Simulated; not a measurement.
# WS2Cl: the cost of one run

Program: an electronic-structure code. Level of theory: DFT PBE+D3(BJ), scalar-relativistic, plane waves, PAW. These are calculated values, not measurements.

2 further runs of the same task are left out: 2 set aside as unsound or not needed.

## 1. The starting structure

The structure is trigonal, space group P3m1 (No. 156). Conventional cell: a = 3.160 Å, b = 3.160 Å, c = 18.652 Å, α = 90.00°, β = 90.00°, γ = 120.00°. W (site symmetry 3m) has 6 S at 2.41 Å as nearest neighbours. S (site symmetry 3m) is surrounded by 3 W at 2.41 Å. Around Cl (site symmetry 3m) lie 6 Cl at 3.16 Å and 3 S at 3.35 Å.

As a file:

```
CELL_PARAMETERS angstrom
3.15959 0.00000 0.00000
-1.57980 2.73629 0.00000
0.00000 0.00000 18.65188
ATOMIC_POSITIONS crystal
W 0.00000 0.00000 0.29895
S 0.33333 0.66667 0.38344
S 0.33333 0.66667 0.21446
Cl 0.66667 0.33333 0.53428
```


## 2. The grid

Atoms count from 1 in the order of the input.

Cl is moved over the surface cell; relaxed at each place: the height of the adsorbate's atoms; substrate rigid; the origin of the map has the adsorbate above S2.

- position of Cl4 along the first surface vector, from above S2: 6 values from 0.000 to 0.833, periodic
- position of Cl4 along the second surface vector, from above S2: 6 values from 0.000 to 0.833, periodic

Relaxed at each point: the height of the adsorbate's atoms; substrate rigid. Points are written as (first, second).

The two vectors of the plane (Å): (3.160, 0.000, 0.000); (-1.580, 2.736, 0.000).

## 3. The run at (0/6, 0/6) of the map's two axes

Input file input.yaml:

```yaml
crystal:
  lattice:
    - [3.1595943651, 0.0, 0.0]
    - [-1.5797971825, 2.7362889858, 0.0]
    - [0.0, 0.0, 18.6518813475]
  atoms:
    - { symbol: W, position: [0.0, 0.0, 0.2989478954] }
    - { symbol: S, position: [0.3333333333, 0.6666666667, 0.3834402125] }
    - { symbol: S, position: [0.3333333333, 0.6666666667, 0.2144555783] }
    - { symbol: Cl, position: [0.3333333333, 0.6666666667, 0.4949571132], spin: 1.0 }
basis:
  ecutwfc: 420
kpoints:
  mp_grid: { grid: [9, 9, 1] }
hamiltonian:
  xc: pbe
  pseudopotentials: { kind: paw, paw: { folder: soft_1 } }
  dispersion: d3bj
scf:
  occupations: { method: gaussian, width: 0.05 }
output:
  forces: true
  eigenvalues: true
  populations: true
magnetization:
  spin_polarized: true
relax:
  adjacent_minimum: "off"
  f_tol: 0.025
  max_steps: 16
  constraints: [{ sites: [0, 1, 2] }, { sites: [3], fix: xy }]
efield:
  axis: 3
  dipole_correction: true
  ramp_width: 0.04
```

Run with:

```sh
$ dft run input.yaml --threads 1 --pin off --max-ram 3072MiB --backend cpu --events-out ev --progress --plain --runs-dir out
```

**Question.** How long does this run take on 1 thread of Arm Neoverse V2, shared host, and how much memory does it need?

About 46 s, with a peak of 0.41 GiB.
